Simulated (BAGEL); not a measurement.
# One shape, several levels: SiH4O4 (orthosilicic acid)

We compute a comparison of 3 runs (B3LYP/6-31G*, PBE0/6-31G*, RI-MP2/6-31G*) of SiH4O4 (orthosilicic acid). 

The calculation is run with BAGEL 1.2.2.

2 further runs of the same task are left out: 2 set aside as unsound or not needed.

## 1. Starting point

The species is SiH4O4 (9 atoms), meant as a singlet with charge 0. As SMILES, `O[Si](O)(O)O`. The shape is that of a GFN2-xTB optimisation. This is one conformer, not always the lowest.

Bond lengths: O1–Si2 1.625 Å, Si2–O3 1.625 Å, Si2–O4 1.625 Å, Si2–O5 1.625 Å, O1–H6 0.952 Å, O3–H7 0.952 Å, O4–H8 0.953 Å, O5–H9 0.953 Å. Angles: O1–Si2–O3 106.6°, O1–Si2–O4 115.4°, O1–Si2–O5 106.6°, O3–Si2–O4 106.5°, O3–Si2–O5 115.4°, O4–Si2–O5 106.7°, Si2–O1–H6 118.4°, Si2–O3–H7 118.4°, Si2–O4–H8 118.3°, Si2–O5–H9 118.4°.

## 2. The energy at B3LYP/6-31G(d) (density fitting with qzvpp-jkfit, spherical functions) (run 1)

The input, input.json:

```json
{ "bagel" : [

{
  "title" : "molecule",
  "basis" : "6-31gs.json",
  "df_basis" : "qzvpp-jkfit",
  "angstrom" : true,
  "geometry" : [
    { "atom" : "O", "xyz" : [   -0.960680,    0.770670,   -1.060770 ] },
    { "atom" : "Si", "xyz" : [   -0.000310,    0.000160,   -0.000690 ] },
    { "atom" : "O", "xyz" : [    1.525760,    0.426230,   -0.361450 ] },
    { "atom" : "O", "xyz" : [   -0.054170,   -1.622850,   -0.062300 ] },
    { "atom" : "O", "xyz" : [   -0.510160,    0.427770,    1.481370 ] },
    { "atom" : "H", "xyz" : [   -0.703210,    0.783950,   -1.977580 ] },
    { "atom" : "H", "xyz" : [    2.239320,   -0.064240,    0.035270 ] },
    { "atom" : "H", "xyz" : [   -0.814090,   -2.064170,    0.305170 ] },
    { "atom" : "H", "xyz" : [   -0.722460,    1.342490,    1.640990 ] }
  ]
},
{ "title" : "ks", "xc_func" : "b3lyp" },
{ "title" : "print", "file" : "orbitals.molden", "orbitals" : true }

]}
```

The basis set 6-31G* is read from a file made from the Basis Set Exchange's data (not shown).

On the command line:

```bash
BAGEL_NUM_THREADS=1 BAGEL input.json > input.out
```

Output:

```text
* using 1 threads per process

  ===============================================================
  ===============================================================

  *** Geometry ***

  { "atom" : "O", "xyz" : [     -1.815422,      1.456355,     -2.004565 ] },
  { "atom" : "Si", "xyz" : [     -0.000586,      0.000302,     -0.001304 ] },
  { "atom" : "O", "xyz" : [      2.883269,      0.805458,     -0.683042 ] },
  { "atom" : "O", "xyz" : [     -0.102366,     -3.066742,     -0.117730 ] },
  { "atom" : "O", "xyz" : [     -0.964063,      0.808368,      2.799384 ] },
  { "atom" : "H", "xyz" : [     -1.328874,      1.481451,     -3.737085 ] },
  { "atom" : "H", "xyz" : [      4.231702,     -0.121396,      0.066651 ] },
  { "atom" : "H", "xyz" : [     -1.538407,     -3.900716,      0.576688 ] },
  { "atom" : "H", "xyz" : [     -1.365252,      2.536938,      3.101022 ] },

  Number of auxiliary basis functions:      508

  Since a DF basis is specified, we compute 2- and 3-index integrals:
    o Being stored without compression. Storage requirement is 0.027 GB

  Number of basis functions:       82
  Number of electrons      :       50

    * METHOD: MOLECULE                             0.78

  *** Kohn-Sham DFT ***

    * Removing 17682 points whose weight is below 1.00e-10
    * Grid points: 116472

  === Nuclear Repulsion ===
   270.7826518771

       - DIIS with orbital gradients will be used.

  === KS iteration (b3lyp / 6-31gs.json) ===
      0       -562.51946882          0.14626017           1.03
      1       -566.65184024          0.16830902           0.98
      2       -581.41081315          0.13027558           0.83
      3       -592.41085125          0.03332947           0.88
      4       -592.69522767          0.02524187           0.76
      5       -592.95377563          0.00275825           0.80
      6       -592.95703878          0.00059262           0.91
      7       -592.95713181          0.00041713           0.69
      8       -592.95720975          0.00003678           0.67
      9       -592.95721036          0.00000461           0.79
     10       -592.95721036          0.00000342           0.69
     11       -592.95721036          0.00000152           0.77
     12       -592.95721036          0.00000009           0.94
     13       -592.95721036          0.00000003           0.75
     14       -592.95721036          0.00000001           0.77
     15       -592.95721036          0.00000000           0.89
    * SCF iteration converged.

    * Permanent dipole moment:
           (    0.002561,     0.003033,    -0.005052) a.u.

    * METHOD: KS                                  15.10

    * METHOD: PRINT                                0.02

  ===============================================================
```

Run time: 17 s. Hardware: 1 thread of Intel Xeon at 2.50GHz (Skylake/Cascade Lake), shared host; peak memory 0.47 GiB.

## 3. The energy at PBE0/6-31G(d) (density fitting with qzvpp-jkfit, spherical functions) (run 2)

The input, input.json:

```json
{ "bagel" : [

{
  "title" : "molecule",
  "basis" : "6-31gs.json",
  "df_basis" : "qzvpp-jkfit",
  "angstrom" : "true",
  "geometry" : [
    { "atom" : "O", "xyz" : [      -0.960680,       0.770670,      -1.060770 ] },
    { "atom" : "Si", "xyz" : [      -0.000310,       0.000160,      -0.000690 ] },
    { "atom" : "O", "xyz" : [       1.525760,       0.426230,      -0.361450 ] },
    { "atom" : "O", "xyz" : [      -0.054170,      -1.622850,      -0.062300 ] },
    { "atom" : "O", "xyz" : [      -0.510160,       0.427770,       1.481370 ] },
    { "atom" : "H", "xyz" : [      -0.703210,       0.783950,      -1.977580 ] },
    { "atom" : "H", "xyz" : [       2.239320,      -0.064240,       0.035270 ] },
    { "atom" : "H", "xyz" : [      -0.814090,      -2.064170,       0.305170 ] },
    { "atom" : "H", "xyz" : [      -0.722460,       1.342490,       1.640990 ] }
  ]
},

{
  "title" : "ks",
  "xc_func" : "pbe0"
},

{
  "title" : "print",
  "file" : "orbitals.molden",
  "orbitals" : "true"
}

]}
```

The basis set 6-31G* is read from a file made from the Basis Set Exchange's data (not shown).

On the command line:

```bash
BAGEL_NUM_THREADS=1 BAGEL input.json > input.out
```

Output:

```text
* using 1 threads per process

  ===============================================================
  ===============================================================

  *** Geometry ***

  { "atom" : "O", "xyz" : [     -1.815422,      1.456355,     -2.004565 ] },
  { "atom" : "Si", "xyz" : [     -0.000586,      0.000302,     -0.001304 ] },
  { "atom" : "O", "xyz" : [      2.883269,      0.805458,     -0.683042 ] },
  { "atom" : "O", "xyz" : [     -0.102366,     -3.066742,     -0.117730 ] },
  { "atom" : "O", "xyz" : [     -0.964063,      0.808368,      2.799384 ] },
  { "atom" : "H", "xyz" : [     -1.328874,      1.481451,     -3.737085 ] },
  { "atom" : "H", "xyz" : [      4.231702,     -0.121396,      0.066651 ] },
  { "atom" : "H", "xyz" : [     -1.538407,     -3.900716,      0.576688 ] },
  { "atom" : "H", "xyz" : [     -1.365252,      2.536938,      3.101022 ] },

  Number of auxiliary basis functions:      508

  Since a DF basis is specified, we compute 2- and 3-index integrals:
    o Being stored without compression. Storage requirement is 0.027 GB

  Number of basis functions:       82
  Number of electrons      :       50

    * METHOD: MOLECULE                             0.51

  *** Kohn-Sham DFT ***

    * Removing 17682 points whose weight is below 1.00e-10
    * Grid points: 116472

  === Nuclear Repulsion ===
   270.7826518771

       - DIIS with orbital gradients will be used.

  === KS iteration (pbe0 / 6-31gs.json) ===
      0       -562.06545157          0.14630995           0.77
      1       -567.34088934          0.16417509           0.88
      2       -582.09297045          0.12500079           0.91
      3       -592.03607414          0.03034256           0.95
      4       -592.34481074          0.01969061           0.90
      5       -592.49944432          0.00285123           0.91
      6       -592.50314881          0.00050750           0.94
      7       -592.50321141          0.00035998           0.93
      8       -592.50327007          0.00002695           0.95
      9       -592.50327041          0.00000355           0.98
     10       -592.50327041          0.00000270           0.95
     11       -592.50327041          0.00000080           0.91
     12       -592.50327041          0.00000020           0.93
     13       -592.50327041          0.00000006           0.94
     14       -592.50327041          0.00000003           0.96
     15       -592.50327041          0.00000001           0.89
     16       -592.50327041          0.00000000           0.88
    * SCF iteration converged.

    * Permanent dipole moment:
           (    0.002602,     0.003077,    -0.005119) a.u.

    * METHOD: KS                                  17.38

    * METHOD: PRINT                                0.02

  ===============================================================
```

It took 19 s on 1 thread of Intel Xeon at 2.50GHz (Skylake/Cascade Lake), shared host; peak memory 0.47 GiB.

## 4. The energy at RI-MP2/6-31G(d) (density fitting with qzvpp-jkfit, spherical functions) (run 3)

The input, calc.json:

```json
{ "bagel" : [

{
  "title" : "molecule",
  "basis" : "6-31gs.json",
  "df_basis" : "qzvpp-jkfit",
  "angstrom" : "true",
  "geometry" : [
    { "atom" : "O", "xyz" : [   -0.960680,    0.770670,   -1.060770 ] },
    { "atom" : "Si", "xyz" : [   -0.000310,    0.000160,   -0.000690 ] },
    { "atom" : "O", "xyz" : [    1.525760,    0.426230,   -0.361450 ] },
    { "atom" : "O", "xyz" : [   -0.054170,   -1.622850,   -0.062300 ] },
    { "atom" : "O", "xyz" : [   -0.510160,    0.427770,    1.481370 ] },
    { "atom" : "H", "xyz" : [   -0.703210,    0.783950,   -1.977580 ] },
    { "atom" : "H", "xyz" : [    2.239320,   -0.064240,    0.035270 ] },
    { "atom" : "H", "xyz" : [   -0.814090,   -2.064170,    0.305170 ] },
    { "atom" : "H", "xyz" : [   -0.722460,    1.342490,    1.640990 ] }
  ]
},
{
  "title" : "hf"
},
{
  "title" : "mp2",
  "ncore" : 9
}

]}
```

The basis set 6-31G* is read from a file made from the Basis Set Exchange's data (not shown).

On the command line:

```bash
BAGEL_NUM_THREADS=1 BAGEL calc.json > calc.out
```

Output:

```text
* using 1 threads per process

  ===============================================================
  ===============================================================

  *** Geometry ***

  { "atom" : "O", "xyz" : [     -1.815422,      1.456355,     -2.004565 ] },
  { "atom" : "Si", "xyz" : [     -0.000586,      0.000302,     -0.001304 ] },
  { "atom" : "O", "xyz" : [      2.883269,      0.805458,     -0.683042 ] },
  { "atom" : "O", "xyz" : [     -0.102366,     -3.066742,     -0.117730 ] },
  { "atom" : "O", "xyz" : [     -0.964063,      0.808368,      2.799384 ] },
  { "atom" : "H", "xyz" : [     -1.328874,      1.481451,     -3.737085 ] },
  { "atom" : "H", "xyz" : [      4.231702,     -0.121396,      0.066651 ] },
  { "atom" : "H", "xyz" : [     -1.538407,     -3.900716,      0.576688 ] },
  { "atom" : "H", "xyz" : [     -1.365252,      2.536938,      3.101022 ] },

  Number of auxiliary basis functions:      508

  Since a DF basis is specified, we compute 2- and 3-index integrals:
    o Being stored without compression. Storage requirement is 0.027 GB

  Number of basis functions:       82
  Number of electrons      :       50

    * METHOD: MOLECULE                             0.79

  *** RHF ***

  === Nuclear Repulsion ===
   270.7826518771

      * DIIS with orbital gradients will be used.

  === RHF iteration (6-31gs.json) ===
      0       -590.46925943          0.02899733           0.17
      1       -590.75544646          0.01651365           0.16
      2       -590.88445142          0.00114357           0.16
      3       -590.88529809          0.00014318           0.15
      4       -590.88531507          0.00003015           0.16
      5       -590.88531620          0.00000660           0.16
      6       -590.88531626          0.00000208           0.17
      7       -590.88531626          0.00000076           0.16
      8       -590.88531626          0.00000022           0.12
      9       -590.88531626          0.00000005           0.11
     10       -590.88531626          0.00000001           0.11
     11       -590.88531626          0.00000000           0.12
    * SCF iteration converged.

    * Permanent dipole moment:
           (    0.002991,     0.003394,    -0.005577) a.u.

    * METHOD: HF                                   2.10

  *** RHF ***

  === Nuclear Repulsion ===
   270.7826518771

      * DIIS with orbital gradients will be used.

  === RHF iteration (6-31gs.json) ===
      0       -590.88531626          0.00000000           0.13
    * SCF iteration converged.

    * Permanent dipole moment:
           (    0.002991,     0.003394,    -0.005577) a.u.

  === DF-MP2 calculation ===

    * freezing 9 orbitals
    * 3-index integral transformation done
    * assembly done

      MP2 correlation energy:   -0.7873914595      0.14

      MP2 total energy:       -591.6727077205

    * METHOD: MP2                                  0.48

  ===============================================================
```

It took 3.9 s on 1 thread of Intel Xeon at 2.50GHz (Skylake/Cascade Lake), shared host.

## 5. All runs side by side

| run | level | frozen core orbitals | energy (Eh) | dipole moment (D) | HOMO energy (eV) | LUMO energy (eV) | wall time |
| --- | --- | --- | --- | --- | --- | --- | --- |
| 1 | B3LYP/6-31G* (density fitting with qzvpp-jkfit, spherical functions) | – | -592.957210 | 0.02 | -8.38 | 1.01 | 17 s |
| 2 | PBE0/6-31G* (density fitting with qzvpp-jkfit, spherical functions) | – | -592.503270 | 0.02 | -8.74 | 1.39 | 19 s |
| 3 | RI-MP2/6-31G* (density fitting with qzvpp-jkfit, spherical functions) | 9 | -591.672708 | – | – | – | 3.9 s |

## 6. Results

```
                                          quantity          value
                               run 3: total energy  -591.67271 Eh
run 3: correlation energy (9 core orbitals frozen)     -787.4 mEh
```

Totals of different functionals can't be ranked against each other. All runs together took 39 s, the longest 19 s.
